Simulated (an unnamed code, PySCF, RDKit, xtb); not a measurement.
# Solving ZnAlH2BrO, step by step, part 2 of 2

Task: start from the formula ZnAlH2BrO, draw up candidate structures, narrow them down in stages, and characterise the one that lies lowest at 200 K.

xtb, the unnamed code and PySCF; isolated molecules. Earlier steps stand in the parts before.

## (11) c947 at CCSD(T)/def2-SVP

input.yaml reads:

```yaml
basis:
  gaussian:
    orbitals: def2-SVP
crystal:
  periodic: [false, false, false]
  atoms:
    - {symbol: Al, position_ang: [-0.180353, 0.032595, -0.708487]}
    - {symbol: Br, position_ang: [-2.228739, 1.006335, -0.350200]}
    - {symbol: O, position_ang: [0.832233, 0.805985, -1.849904]}
    - {symbol: Zn, position_ang: [0.599869, -2.014722, 0.443127]}
    - {symbol: H, position_ang: [0.619185, 1.602071, -2.346443]}
    - {symbol: H, position_ang: [1.098034, -3.310213, 1.169407]}
correlation:
  method: ccsd_t
  frozen_orbitals: {Br: 9, Al: 5, H: 0, Zn: 5, O: 1}
```

The run is started by

```sh
dft run input.yaml --threads 1 --pin off --max-ram 2610MiB --events-out events.jsonl --progress --plain --runs-dir runs
```

Standard output, cut to the lines that bear on the results:

```text
Warning: RAYON_NUM_THREADS=1 ignored (pool sized by the plan → 1); use --threads N
Functional definition: HF
  name "HF"
[...]
991 factors; integrals over basis functions are off by at most 8.5e-4 eV
[...]
mean field -127011.58664908 eV, -4667.5897178083 hartree, gradient 7.2e-6 eV, S^2 0.000000; 0 other end points of the search recorded, 0 dependent functions left out
20 core orbitals not correlated, not the lowest: weight in the atoms' cores, before any rotation towards them, 1.000 or more for the frozen orbitals, at most 0.000 for the correlated occupied ones
reference -127011.58664908 eV, -4667.5897178083 hartree; 24, 24 occupied and 61, 61 virtual orbitals, 991 factors
second order -22.96250069 eV of doubles, -0.00000000 eV of singles
cycle   1  -21.97811155 eV  change    9.8e-1 eV  update   1.2e-1
[...]
cycle   9  -22.71515442 eV  change   -1.5e-5 eV  update   3.7e-5
perturbative correction -0.58027688 eV, -0.0213247822 hartree
Total energy: -127034.88208039 eV, -4668.4458091186 hartree
```

It took 46 s on 1 thread of Intel Xeon at 2.50GHz (Skylake/Cascade Lake), shared host.

## (12) Putting it together

Energies in kcal/mol from c571; G adds the thermal terms to the CCSD(T)/def2-SVP + MP2/def2-TZVPP - MP2/def2-SVP energy.

```csv
label,SMILES,spin,PBE0-D3(BJ)/pcseg-1,HF/def2-SVP,MP2/def2-SVP,CCSD(T)/def2-SVP + MP2/def2-TZVPP - MP2/def2-SVP,G,share at equilibrium,T1
c571,[ZnH][O][AlH][Br],singlet,0.0,0.0,0.0,0.0,0.0,100.0 %,0.013
c754a,[OH][AlH]([Zn])[Br] ‡,singlet,6.0,12.1,16.1,5.6,7.1,< 0.1 %,0.010
c947,[OH][Al]([ZnH])[Br],singlet,5.8,11.7,15.0,9.7,11.6,< 0.1 %,0.011
```

‡ marks the bonded skeleton alone, with all bonds drawn single: no Lewis structure was assigned that passes a check against the bond lengths.

Lowest found: c571, `[ZnH][O][AlH][Br]`, a singlet of point group Cs. Bond lengths: Al1–Br2 2.281 Å, Al1–O3 1.681 Å, O3–Zn4 1.787 Å, Zn4–H5 1.519 Å, Al1–H6 1.572 Å. Angles: Br2–Al1–O3 118.3°, Al1–O3–Zn4 143.7°, Br2–Al1–H6 118.5°, O3–Al1–H6 123.2°, O3–Zn4–H5 177.9°.

```xyz
6

Al    1.2836   -0.3656    0.2861
Br    1.0321    1.8197    0.8896
O     0.1333   -1.0495   -0.7309
Zn   -1.3744   -0.7153   -1.6306
H    -2.6552   -0.4841   -2.4136
H     2.5219   -1.1596    0.8414
```

## (13) Density, orbitals and dipole (PBE0/def2-TZVPD)

input.yaml reads:

```yaml
crystal:
  periodic: [false, false, false]
  atoms:
    - {symbol: Al, position_ang: [1.283569, -0.365602, 0.286137]}
    - {symbol: Br, position_ang: [1.032129, 1.819674, 0.889551]}
    - {symbol: O, position_ang: [0.133326, -1.049463, -0.730926]}
    - {symbol: Zn, position_ang: [-1.374397, -0.715280, -1.630597]}
    - {symbol: H, position_ang: [-2.655235, -0.484128, -2.413584]}
    - {symbol: H, position_ang: [2.521856, -1.159562, 0.841437]}
basis:
  gaussian: {orbitals: def2-TZVPD}
hamiltonian: {xc: pbe0}
output: {forces: true, orbitals: {seedname: orbitals}}
```

The run is started by

```sh
dft run input.yaml --threads 1 --pin off --max-ram 2610MiB --events-out events.jsonl --progress --plain --runs-dir runs
```

Standard output, cut to the lines that bear on the results:

```text
Warning: RAYON_NUM_THREADS=1 ignored (pool sized by the plan → 1); use --threads N
[... 2 set-up lines as earlier in the session ...]
[...]
1589 factors; their error is unknown
[...]
mean field -127127.23576123 eV, -4671.8397442900 hartree, gradient 5.7e-5 eV, S^2 0.000000; 0 other end points of the search recorded, 0 dependent functions left out
[...]
reference -127127.23580503 eV, -4671.8397458996 hartree; 44, 44 occupied and 165, 165 virtual orbitals, 1589 factors
Total energy: -127127.23580503 eV, -4671.8397458996 hartree
Atom 0 at     1.283569    -0.365602     0.286137 Å, force    -0.300453    -0.042979    -0.215113 eV/Å
Atom 1 at     1.032129     1.819674     0.889551 Å, force     0.031627    -0.140150    -0.028899 eV/Å
Atom 2 at     0.133326    -1.049463    -0.730926 Å, force     0.024962     0.225927     0.095346 eV/Å
Atom 3 at    -1.374397    -0.715280    -1.630597 Å, force     0.187814    -0.043113     0.111547 eV/Å
Atom 4 at    -2.655235    -0.484128    -2.413584 Å, force     0.097637    -0.022689     0.057957 eV/Å
Atom 5 at     2.521856    -1.159562     0.841437 Å, force    -0.041587     0.023004    -0.020839 eV/Å
Dipole moment:    -0.196638    -0.230435    -0.214686 e Å
```

Run time: 37 s. Hardware: 1 thread of Intel Xeon at 2.50GHz (Skylake/Cascade Lake), shared host; peak memory 0.74 GiB.

## (14) Frequencies after a tight-binding relaxation (GFN2-xTB)

start.xyz reads:

```xyz
6
c571
Al     1.283569    -0.365602     0.286137
Br     1.032129     1.819674     0.889551
O      0.133326    -1.049463    -0.730926
Zn    -1.374397    -0.715280    -1.630597
H     -2.655235    -0.484128    -2.413584
H      2.521856    -1.159562     0.841437
```

The run is started by

```sh
xtb start.xyz --gfn 2 --ohess tight
```

Standard output, cut to the lines that bear on the results:

```text
* xtb version 6.7.1
[...]
          :  # basis functions                  30          :
[...]
          :  # electrons                        20          :
[...]
          :  Hamiltonian                  GFN2-xTB          :
[...]
          :  net charge                          0          :
          :  unpaired electrons                  0          :
[...]
   *** convergence criteria satisfied after 16 iterations ***
[...]
   *** GEOMETRY OPTIMIZATION CONVERGED AFTER 18 ITERATIONS ***
[...]
   *** convergence criteria satisfied after 3 iterations ***
[...]
         ::                     SUMMARY                     ::
         :::::::::::::::::::::::::::::::::::::::::::::::::::::
         :: total energy             -10.947561646940 Eh    ::
         :: gradient norm              0.000456559644 Eh/a0 ::
         :: HOMO-LUMO gap              4.417857450143 eV    ::
         ::.................................................::
         :: SCC energy               -10.993585617256 Eh    ::
         :: -> isotropic ES            0.112699327434 Eh    ::
         :: -> anisotropic ES          0.002351020154 Eh    ::
         :: -> anisotropic XC         -0.016277966831 Eh    ::
         :: -> dispersion             -0.003535597515 Eh    ::
         :: repulsion energy           0.046023970316 Eh    ::
         :: add. restraining           0.000000000000 Eh    ::
         :: total charge               0.000000000000 e     ::
         :::::::::::::::::::::::::::::::::::::::::::::::::::::
[...]
        10        2.0000           -0.4211813             -11.4609 (HOMO)
        11                         -0.2588281              -7.0431 (LUMO)
[...]
     #   Z          covCN         q      C6AA      α(0)
     1  13 Al       2.473     0.437    94.892    20.083
     2  35 Br       0.793    -0.190   189.905    22.218
     3   8 O        1.471    -0.469    22.412     6.382
     4  30 Zn       1.688     0.334   121.105    21.497
     5   1 H        0.894     0.011     2.882     2.657
     6   1 H        0.887    -0.123     6.477     3.983
[...]
          | TOTAL ENERGY              -10.947561646948 Eh   |
          | TOTAL ENTHALPY            -10.922722807586 Eh   |
          | TOTAL FREE ENERGY         -10.964301572047 Eh   |
          | GRADIENT NORM               0.000456497268 Eh/α |
[...]
```

## (15) Electronic excitations (TD-PBE0/def2-SVPD)

An in-house driver calls PySCF's response routines at TD-PBE0/def2-SVPD; it has no typed input.

Standard output:

```text
coarse grid: 31248 points
cycle   1  E = -4670.9201555391  dE = -1.210e+00  |g| = 1.005e+00  |ddm| = 3.227e+00
cycle   2  E = -4669.8492457034  dE =  1.071e+00  |g| = 2.381e+00  |ddm| = 4.204e+00
cycle   3  E = -4671.0949136988  dE = -1.246e+00  |g| = 2.820e-01  |ddm| = 2.867e+00
cycle   4  E = -4671.1078195945  dE = -1.291e-02  |g| = 1.674e-01  |ddm| = 6.470e-01
cycle   5  E = -4671.1114192079  dE = -3.600e-03  |g| = 1.962e-02  |ddm| = 2.539e-01
cycle   6  E = -4671.1115267042  dE = -1.075e-04  |g| = 9.015e-03  |ddm| = 4.398e-02
cycle   7  E = -4671.1115433617  dE = -1.666e-05  |g| = 1.233e-03  |ddm| = 1.203e-02
cycle   8  E = -4671.1115436578  dE = -2.961e-07  |g| = 1.161e-04  |ddm| = 1.948e-03
final grid: 59960 points
cycle   9  E = -4671.1115529231  dE = -1.596e-08  |g| = 1.024e-04  |ddm| = 1.029e-03
cycle  10  E = -4671.1115529218  dE =  1.262e-09  |g| = 1.284e-04  |ddm| = 2.786e-04
cycle  11  E = -4671.1115529259  dE = -4.092e-09  |g| = 3.880e-05  |ddm| = 1.726e-04
cycle  12  E = -4671.1115529262  dE = -2.947e-10  |g| = 6.246e-06  |ddm| = 4.020e-05
converged SCF energy = -4671.1115529262

Static polarisability (au): isotropic 74.069, principal 59.338 76.643 86.225

Singlet excitations
state   eV       nm        f      main configurations
  1   6.1735    200.8   0.00043   H->L+1 0.96
  2   6.3088    196.5   0.02087   H->L 0.77, H-1->L+1 0.11
  3   6.4618    191.9   0.00451   H-1->L 0.68, H-2->L+1 0.21
  4   6.4751    191.5   0.00181   H-2->L+1 0.73, H-1->L 0.22
  5   6.6783    185.7   0.10308   H-1->L+1 0.61, H->L 0.17, H-2->L 0.16
  6   6.7420    183.9   0.09430   H-2->L 0.61, H-1->L+1 0.18, H->L+3 0.08
  7   6.8919    179.9   0.00260   H->L+2 0.64, H-2->L+2 0.30
  8   6.9699    177.9   0.00169   H->L+3 0.62, H-2->L+3 0.14, H-1->L+2 0.09

Triplet excitations (Tamm-Dancoff, eV): 5.9841 5.9895 6.0887
```

The roots found:

```csv
excited state,energy (eV),strength
1,6.173,0.0004
2,6.309,0.0209
3,6.462,0.0045
4,6.475,0.0018
5,6.678,0.1031
6,6.742,0.0943
7,6.892,0.0026
8,6.970,0.0017
```

## (16) NMR shieldings (GIAO PBE0/pcSseg-1)

An in-house driver calls PySCF's response routines at GIAO PBE0/pcSseg-1; it has no typed input.

Standard output:

```text
coarse grid: 31248 points
cycle   1  E = -4671.0736889797  dE = -1.355e+00  |g| = 1.493e+00  |ddm| = 2.596e+00
cycle   2  E = -4669.9188627601  dE =  1.155e+00  |g| = 2.919e+00  |ddm| = 2.364e+00
cycle   3  E = -4671.2731981699  dE = -1.354e+00  |g| = 4.477e-01  |ddm| = 2.040e+00
cycle   4  E = -4671.3029514986  dE = -2.975e-02  |g| = 3.103e-01  |ddm| = 4.229e-01
cycle   5  E = -4671.3120808466  dE = -9.129e-03  |g| = 5.340e-02  |ddm| = 1.297e-01
cycle   6  E = -4671.3123238077  dE = -2.430e-04  |g| = 8.428e-03  |ddm| = 3.328e-02
cycle   7  E = -4671.3123415117  dE = -1.770e-05  |g| = 3.717e-03  |ddm| = 1.246e-02
cycle   8  E = -4671.3123446481  dE = -3.136e-06  |g| = 5.058e-04  |ddm| = 4.006e-03
final grid: 59960 points
cycle   9  E = -4671.3123493010  dE = -4.069e-09  |g| = 6.665e-04  |ddm| = 9.193e-04
cycle  10  E = -4671.3123491962  dE =  1.048e-07  |g| = 1.019e-03  |ddm| = 1.018e-03
cycle  11  E = -4671.3123493523  dE = -1.561e-07  |g| = 1.967e-04  |ddm| = 6.478e-04
cycle  12  E = -4671.3123493580  dE = -5.760e-09  |g| = 7.636e-06  |ddm| = 1.253e-04
cycle  13  E = -4671.3123493580  dE = -5.457e-12  |g| = 4.431e-06  |ddm| = 9.494e-06
converged SCF energy = -4671.3123493580

GIAO shielding tensors (ppm)
atom      isotropic    diamagn.    paramagn.     s11        s22        s33       span
  0 Al     411.490     793.960    -382.470    374.156    411.021    449.292     75.136
  1 Br    2597.893    3125.848    -527.955   2324.107   2472.232   2997.341    673.234
  2 O      220.591     392.221    -171.629    157.304    213.043    291.428    134.124
  3 Zn    1762.588    2520.096    -757.508   1386.054   1388.846   2512.863   1126.808
  4 H       27.441      27.070       0.370     20.214     20.676     41.432     21.218
  5 H       26.608      27.235      -0.627     22.007     24.182     33.634     11.627
```

Isotropic shieldings, averaged over atoms that the bond graph makes equivalent (absolute, not shifts; non-relativistic, which misses 10 ppm and more beside bromine and heavier atoms):

```csv
atoms,shielding (ppm)
Al1,411.5
Br2,2597.9
O3,220.6
Zn4,1762.6
H5,27.44
H6,26.61
```

## (17) The cation at the same geometry (PBE0/def2-TZVPD)

input.yaml reads:

```yaml
crystal:
  periodic: [false, false, false]
  atoms:
    - symbol: Al
      position_ang: [1.283569, -0.365602, 0.286137]
    - symbol: Br
      position_ang: [1.032129, 1.819674, 0.889551]
    - symbol: O
      position_ang: [0.133326, -1.049463, -0.730926]
    - symbol: Zn
      position_ang: [-1.374397, -0.715280, -1.630597]
    - symbol: H
      position_ang: [-2.655235, -0.484128, -2.413584]
    - symbol: H
      position_ang: [2.521856, -1.159562, 0.841437]
basis:
  gaussian:
    orbitals: def2-TZVPD
total_charge: 1
magnetization:
  spin_polarized: true
  initial_magnetization: 1
hamiltonian:
  xc: {name: PBE0}
```

The run is started by

```sh
dft run input.yaml --threads 1 --pin off --max-ram 2610MiB --events-out events.jsonl --progress --plain --runs-dir runs
```

Standard output:

```text
Warning: RAYON_NUM_THREADS=1 ignored (pool sized by the plan → 1); use --threads N
[... 2 set-up lines as earlier in the session ...]
  parameter a = 0.25
  parameter kappa = 0.804
  parameter beta = 0.06672455060314922
  exchange = (1 - a)*pbe_x(kappa = kappa, mu = beta*pi^2/3) + a*exact_x
  correlation = pbe_c(beta = beta)
1589 factors; their error is unknown
mean field evaluation 1: about -127095.8351 eV, gradient 7.5e1 eV
mean field evaluation 2: about -126889.9196 eV, gradient 1.7e2 eV
mean field evaluation 4: about -127108.8937 eV, gradient 4.3e1 eV
mean field evaluation 8: about -127115.7127 eV, gradient 8.8e0 eV
mean field evaluation 16: about -127116.4620 eV, gradient 6.5e-1 eV
mean field evaluation 32: about -127116.9016 eV, gradient 6.1e-4 eV
```

Wall time 5 min (1 thread of Intel Xeon at 2.50GHz (Skylake/Cascade Lake), shared host).

The run was cut off at its time limit.

## (18) The anion at the same geometry (PBE0/def2-TZVPD)

input.yaml reads:

```yaml
crystal:
  periodic: [false, false, false]
  atoms:
    - {symbol: Al, position_ang: [1.283569, -0.365602, 0.286137]}
    - {symbol: Br, position_ang: [1.032129, 1.819674, 0.889551]}
    - {symbol: O, position_ang: [0.133326, -1.049463, -0.730926]}
    - {symbol: Zn, position_ang: [-1.374397, -0.715280, -1.630597]}
    - {symbol: H, position_ang: [-2.655235, -0.484128, -2.413584]}
    - {symbol: H, position_ang: [2.521856, -1.159562, 0.841437]}
basis:
  gaussian: {orbitals: def2-TZVPD}
total_charge: -1
magnetization: {spin_polarized: true, initial_magnetization: 1}
hamiltonian: {xc: {name: PBE0}}
scf: {lower_state_search: off}
```

The run is started by

```sh
dft run input.yaml --threads 1 --pin off --max-ram 2610MiB --events-out events.jsonl --progress --plain --runs-dir runs
```

Standard output, cut to the lines that bear on the results:

```text
Warning: RAYON_NUM_THREADS=1 ignored (pool sized by the plan → 1); use --threads N
[... 2 set-up lines as earlier in the session ...]
[...]
1589 factors; their error is unknown
[...]
mean field -127126.92014587 eV, -4671.8281456394 hartree, gradient 5.8e-6 eV, S^2 0.751825; 0 other end points of the search recorded, 0 dependent functions left out
reference -127126.92019169 eV, -4671.8281473232 hartree; 45, 44 occupied and 164, 165 virtual orbitals, 1589 factors
Total energy: -127126.92019169 eV, -4671.8281473232 hartree
Checks for a lower state left out: stability, starts, cluster_reference, orbital_swaps, neighbouring_geometries, increment
```

It took 1.9 min on 1 thread of Intel Xeon at 2.50GHz (Skylake/Cascade Lake), shared host; peak memory 0.62 GiB.

Parent less the species with the added electron: -0.32 eV. The extra electron isn't bound at this geometry, so the number measures the basis, not the molecule.

## (19) The triplet at the same geometry (PBE0/def2-TZVPD)

input.yaml reads:

```yaml
crystal:
  periodic: [false, false, false]
  atoms:
    - symbol: Al
      position_ang: [1.283569, -0.365602, 0.286137]
    - symbol: Br
      position_ang: [1.032129, 1.819674, 0.889551]
    - symbol: O
      position_ang: [0.133326, -1.049463, -0.730926]
    - symbol: Zn
      position_ang: [-1.374397, -0.715280, -1.630597]
    - symbol: H
      position_ang: [-2.655235, -0.484128, -2.413584]
    - symbol: H
      position_ang: [2.521856, -1.159562, 0.841437]
basis:
  gaussian: {orbitals: def2-TZVPD}
magnetization: {spin_polarized: true, initial_magnetization: 2}
hamiltonian: {xc: pbe0}
```

The run is started by

```sh
dft run input.yaml --threads 1 --pin off --max-ram 2610MiB --events-out events.jsonl --progress --plain --runs-dir runs
```

Standard output:

```text
Warning: RAYON_NUM_THREADS=1 ignored (pool sized by the plan → 1); use --threads N
[... 7 set-up lines as earlier in the session ...]
1589 factors; their error is unknown
mean field evaluation 1: about -127109.5454 eV, gradient 5.5e1 eV
mean field evaluation 2: about -126981.8062 eV, gradient 1.5e2 eV
mean field evaluation 4: about -127112.6546 eV, gradient 4.6e1 eV
mean field evaluation 8: about -127120.6355 eV, gradient 1.9e0 eV
mean field evaluation 16: about -127121.0935 eV, gradient 1.2e-1 eV
mean field evaluation 32: about -127121.3005 eV, gradient 2.8e-2 eV
```

Wall time 5 min (1 thread of Intel Xeon at 2.50GHz (Skylake/Cascade Lake), shared host).

Time ran out before the run finished.

## (20) Outcome

The summary covers parts 1 to 2.

| quantity | value |
| --- | --- |
| lowest structure found | [ZnH][O][AlH][Br], singlet, Cs |
| next finalist | [OH][AlH]([Zn])[Br] ‡, singlet, 7.1 kcal/mol higher in G |
| share at equilibrium, among the finalists | 100.0 % |
| funnel | 27 starts, 13 minima at GFN2-xTB, 10 screening runs, 6 relaxed, 3 ranked |
| harmonic wavenumbers, lowest and highest (PBE0-D3(BJ)/pcseg-1) | 26 and 2001 cm⁻¹ |
| rotational constants, same geometry | 0.1782, 0.0238, 0.021 cm⁻¹ |
| dipole moment (PBE0/def2-TZVPD) | 1.78 D |
| HOMO energy (PBE0/def2-TZVPD) | -8.29 eV |
| LUMO energy (PBE0/def2-TZVPD) | -0.89 eV |
| HOMO–LUMO gap (PBE0/def2-TZVPD) | 7.40 eV |
| lowest excitation (TD-PBE0/def2-SVPD) | 6.17 eV (f = 0.000) |
| strongest of the states computed, same level | 6.68 eV (f = 0.103) |
| lowest triplet excitation, same level, Tamm-Dancoff | 5.98 eV |
| vertical electron affinity | -0.32 eV (unbound: the value depends on the basis) |

What this shows: The search ends on `[ZnH][O][AlH][Br]`. Among the finalists first place is clear (7.1 kcal/mol); structures outside the list aren't covered. PBE0-D3(BJ)/pcseg-1, HF/def2-SVP and MP2/def2-SVP already put its bonding pattern lowest among the structures in one piece. 3 minima inside the window were never screened. Lowest found is not proven lowest: the search is finite, and each finalist counts with one conformer. Patterns outside the rules of the enumeration were met only by chance. The lowest isomer need not be the one that is made and kept in a bottle, which depends on barriers.

‡ marks the bonded skeleton alone, with all bonds drawn single: no Lewis structure was assigned that passes a check against the bond lengths.
